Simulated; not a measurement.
**Molecular dynamics of In8Cu7O16, charge -1**

Input:

```yaml
crystal:
  lattice:
    - [-3.450762, -5.976895, 0.0]
    - [5.176143, -2.988448, 0.0]
    - [0.0, 0.0, 11.78151]
  atoms:
    - { symbol: In, position: [0.75, 0.5, 0.0] }
    - { symbol: In, position: [0.75, 0.5, 0.5] }
    - { symbol: Cu, position: [0.5, 0.3333333, 0.25] }
    - { symbol: O, position: [0.5, 0.3333333, 0.0919] }
    - { symbol: O, position: [0.5, 0.6666667, 0.5919] }
    - { symbol: O, position: [0.5, 0.3333333, 0.4081] }
    - { symbol: O, position: [0.5, 0.6666667, 0.9081] }
    - { symbol: In, position: [0.5, 0.0, 0.0] }
    - { symbol: In, position: [0.5, 0.0, 0.5] }
    - { symbol: Cu, position: [0.25, 0.8333333, 0.25] }
    - { symbol: Cu, position: [0.25, 0.1666667, 0.75] }
    - { symbol: O, position: [0.25, 0.8333333, 0.0919] }
    - { symbol: O, position: [0.25, 0.1666667, 0.5919] }
    - { symbol: O, position: [0.25, 0.8333333, 0.4081] }
    - { symbol: O, position: [0.25, 0.1666667, 0.9081] }
    - { symbol: In, position: [0.25, 0.5, 0.0] }
    - { symbol: In, position: [0.25, 0.5, 0.5] }
    - { symbol: Cu, position: [0.0, 0.3333333, 0.25] }
    - { symbol: Cu, position: [0.0, 0.6666667, 0.75] }
    - { symbol: O, position: [0.0, 0.3333333, 0.0919] }
    - { symbol: O, position: [0.0, 0.6666667, 0.5919] }
    - { symbol: O, position: [0.0, 0.3333333, 0.4081] }
    - { symbol: O, position: [0.0, 0.6666667, 0.9081] }
    - { symbol: In, position: [0.0, 0.0, 0.0] }
    - { symbol: In, position: [0.0, 0.0, 0.5] }
    - { symbol: Cu, position: [0.75, 0.8333333, 0.25] }
    - { symbol: Cu, position: [0.75, 0.1666667, 0.75] }
    - { symbol: O, position: [0.75, 0.8333333, 0.0919] }
    - { symbol: O, position: [0.75, 0.1666667, 0.5919] }
    - { symbol: O, position: [0.75, 0.8333333, 0.4081] }
    - { symbol: O, position: [0.75, 0.1666667, 0.9081] }
total_charge: -1
basis:
  ecutwfc: 420.0
kpoints:
  mp_grid: { grid: [1, 2, 1] }
hamiltonian:
  xc: pbe
scf:
  occupations: { method: fermi_dirac, width: 0.05 }
  lower_state_search: "off"
md:
  timestep: 1
  n_steps: 180
  ensemble: nvt_nose_hoover
  temperature: 1500.0
  initial_velocities: maxwell_boltzmann
  seed: 973257
  nose_hoover: { tau: 50.0, chain_length: 3 }
```

Command:

```bash
$ dft run input.yaml --threads 2 --pin off --max-ram 5120MiB --backend cpu --events-out ev --progress --plain --runs-dir out
```

It starts from an unrelaxed structure (largest force component 1.22 eV/Å).

Output, in part (step lines):

```
md step     0: t =     0.00 fs  T =  1500.0 K  F+E_penalty+E_count = -100222.90594620 eV  E_kin = 5.816700 eV  conserved = -100217.08924625 eV  (16 SCF iters)
md step     1: t =     1.00 fs  T =  1498.2 K  F+E_penalty+E_count = -100222.89892422 eV  E_kin = 5.809697 eV  conserved = -100217.08922804 eV  (13 SCF iters)
md step     2: t =     2.00 fs  T =  1489.9 K  F+E_penalty+E_count = -100222.86670886 eV  E_kin = 5.777539 eV  conserved = -100217.08917887 eV  (12 SCF iters)
md step     3: t =     3.00 fs  T =  1475.3 K  F+E_penalty+E_count = -100222.81002311 eV  E_kin = 5.720974 eV  conserved = -100217.08910050 eV  (12 SCF iters)
md step     4: t =     4.00 fs  T =  1454.8 K  F+E_penalty+E_count = -100222.73007948 eV  E_kin = 5.641255 eV  conserved = -100217.08899483 eV  (12 SCF iters)
md step     5: t =     5.00 fs  T =  1428.7 K  F+E_penalty+E_count = -100222.62853901 eV  E_kin = 5.540098 eV  conserved = -100217.08886530 eV  (4 SCF iters)
md step     6: t =     6.00 fs  T =  1397.6 K  F+E_penalty+E_count = -100222.50746137 eV  E_kin = 5.419629 eV  conserved = -100217.08871530 eV  (5 SCF iters)
md step     7: t =     7.00 fs  T =  1362.2 K  F+E_penalty+E_count = -100222.36924819 eV  E_kin = 5.282327 eV  conserved = -100217.08854787 eV  (5 SCF iters)
[... lines left out ...]
```

The steps, from the saved trajectory:

```csv
time (fs),T (K),potential energy less start (eV),conserved less start (meV/atom)
0.0,1500,0.000,0.00
6.0,1398,0.398,0.02
12.0,1146,1.385,0.05
18.0,905,2.359,0.08
24.0,786,2.887,0.07
30.0,767,3.067,0.04
36.0,733,3.350,0.04
42.0,668,3.782,0.08
48.0,699,3.853,0.07
54.0,815,3.619,0.05
60.0,879,3.582,0.04
66.0,843,3.899,0.07
72.0,822,4.131,0.10
78.0,931,3.865,0.07
84.0,1064,3.524,0.05
90.0,1112,3.537,0.07
96.0,1111,3.742,0.08
102.0,1106,3.973,0.08
108.0,1092,4.242,0.08
114.0,1075,4.531,0.09
120.0,1078,4.753,0.09
126.0,1102,4.901,0.08
132.0,1117,5.096,0.11
138.0,1215,4.976,0.11
144.0,1367,4.665,0.05
150.0,1347,5.016,0.06
156.0,1211,5.791,0.15
162.0,1231,5.943,0.11
168.0,1301,5.913,0.11
174.0,1372,5.885,0.12
180.0,1451,5.833,0.10
```

The run went to its last step. The conserved energy stayed within 0.15 meV per atom of its start (net change 0.095 meV per atom), so the integration is sound. The mean temperature of the second half is 20 % below the set value. A run of 0.18 ps of so small a system gives no equilibrium averages. Limits of this set-up: coarse k mesh, charged cell in a uniform background, uncorrected.

Mean squared displacements from the first frame to the last, about the centre of mass: In 0.19 Å², Cu 0.27 Å², O 0.22 Å².

Last frame:

```xyz
31
Lattice="-3.4508 -5.9769 0.0000 5.1761 -2.9884 0.0000 0.0000 0.0000 11.7815" Properties=species:S:1:pos:R:3
In -0.277 -5.428 0.466
In 0.225 -6.154 5.806
Cu -0.288 -3.614 3.224
O -0.593 -3.738 1.426
O 1.874 -4.969 6.652
O 0.206 -3.797 4.878
O 1.668 -4.987 10.866
In -1.945 -2.907 0.149
In -1.672 -3.253 6.013
Cu 3.316 -3.700 2.808
Cu -0.785 -1.708 9.124
O 3.139 -3.855 0.988
O -0.245 -1.835 7.012
O 3.894 -3.597 4.576
O -0.274 -2.082 10.750
In 1.478 -2.949 -0.304
In 2.139 -3.076 5.750
Cu 1.997 -1.395 2.788
Cu 3.762 -2.076 8.628
O 1.661 -0.997 1.020
O 3.926 -1.954 6.814
O 2.056 -1.085 4.668
O 3.450 -2.476 10.431
In -0.080 -0.143 0.243
In 0.339 -0.098 5.554
Cu 1.875 -7.116 2.572
Cu -1.665 -5.074 9.098
O 1.051 -7.295 1.066
O -1.432 -5.179 7.041
O 2.294 -7.210 4.459
O -1.804 -4.875 10.975
```

Run time: 15 min on 2 threads of Arm Neoverse V2, with other jobs on the host, peak memory 1.3 GiB.
